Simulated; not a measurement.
# Zr2H2Pd: a trial structure relaxed, part 4 of 4

Aim: relax Zr2H2Pd from this start, Rb2PdC2 type (P-3m1, No. 164), and see where it ends.

DFT PBE, scalar-relativistic, plane waves, PAW.

## (5) The same system, input altered

File input.yaml:

```yaml
crystal:
  lattice:
    - [2.36689379, 0.0, 0.0]
    - [-1.18344689, 2.04979015, 0.0]
    - [0.0, 0.0, 5.07503301]
  atoms:
    - { symbol: Zr, position: [0.3333333333, 0.6666666667, 0.3298638149] }
    - { symbol: Zr, position: [0.6666666667, 0.3333333333, 0.6701361851] }
    - { symbol: H, position: [0.0, 0.0, 0.2383151621] }
    - { symbol: H, position: [0.0, 0.0, 0.7616848379] }
    - { symbol: Pd, position: [0.0, 0.0, 0.0] }
basis:
  ecutwfc: 420
kpoints:
  mp_grid: { grid: [12, 12, 6] }
hamiltonian:
  xc: pbe
scf:
  occupations: { method: gaussian, width: 0.1 }
  max_iter: 50
output:
  forces: true
  eigenvalues: true
  stress: true
```

The run is started by

```bash
$ dft run input.yaml --threads 1 --pin off --max-ram 2560MiB --backend cpu --events-out ev --progress --plain --runs-dir out
```

Log, cut to the lines that bear on the results:

```text
Warning: RAYON_NUM_THREADS=1 ignored (pool sized by the plan → 1); use --threads N
[...]
Pseudopotentials: kind: paw
Pseudopotential: Zr, paw, valence charge 12, recommended cutoff 420 eV (normal), Zr.paw
Pseudopotential: H, paw, valence charge 1, recommended cutoff 420 eV (normal), H.paw
Pseudopotential: Pd, paw, valence charge 18, recommended cutoff 420 eV (normal), Pd.paw
Functional definition: PBE
[...]
Crystal: 5 atoms, lattice volume = 24.622 Å³
[...]
  atom   2  Zr     0.00000000     0.00000000   -13.95693899
  atom   3  H      0.00000000     0.00000000    10.29215405
  atom   4  H     -0.00000000    -0.00000000   -10.29215405
  atom   5  Pd     0.00000000     0.00000000     0.00000000
[...]
--- Stress (GPa, compression-positive) ---
      779.513889      -0.000000       0.000000
       -0.000000     779.513889       0.000000
        0.000000       0.000000    1113.270952
  P = ⅓ Tr σ = 890.7662 GPa (8907.662 kbar)
--- Band table (eV; the first three rows and the last of 100) ---
[... band rows left out ...]
[...]
```

Run time: 4.7 s. Hardware: 1 thread of Arm Neoverse V2, shared host; peak memory 0.34 GiB.

## (6) A look at that input

The run converged and reported no error. It gives a pressure of 891 GPa and a largest force of 14.0 eV/Å, far from the sound run.

The structure was scaled down until the atoms press into each other. The shortest distance in the input is 1.21 Å, between atoms 3 (H) and 5 (Pd).

The cure: restore the intended size.

| run | ending | energy change | pressure (GPa) | gap (eV) | force (eV/Å) | cycles | time |
| --- | --- | --- | --- | --- | --- | --- | --- |
| step 4 | converged | 0 | 0.0 | 0.00 | 0.00 | - | 58 s |
| altered | converged | +10.72 eV/atom | 890.8 | 0.00 | 13.96 | 9 | 4.7 s |

Changing the structure moves the energy by +10.72 eV/atom, and the pressure goes from 0.0 to 890.8 GPa and the largest force goes from 0.00 to 13.96 eV/Å.

## (7) Results

What follows sums up all 4 parts. Changes of volume or cell count from the first structure of part 1.

Formation energies count from the elements, computed with the same settings in runs not shown here.

```
                          quantity                                                                       value
                              cell  a = 3.381 Å, b = 3.381 Å, c = 7.250 Å, α = 90.00°, β = 90.00°, γ = 120.00°
                       space group                                                             P-3m1 (No. 164)
                            volume                                                               14.36 Å³/atom
                   gap on the mesh                                                                none (metal)
formation energy from the elements                                                              -0.250 eV/atom
```

**Reading.** The space group stayed P-3m1, and from the first guess the volume went from 14.22 to 14.36 Å³/atom. With -0.25 eV/atom it lies under the elements, which doesn't yet make it stable against other compounds of them.
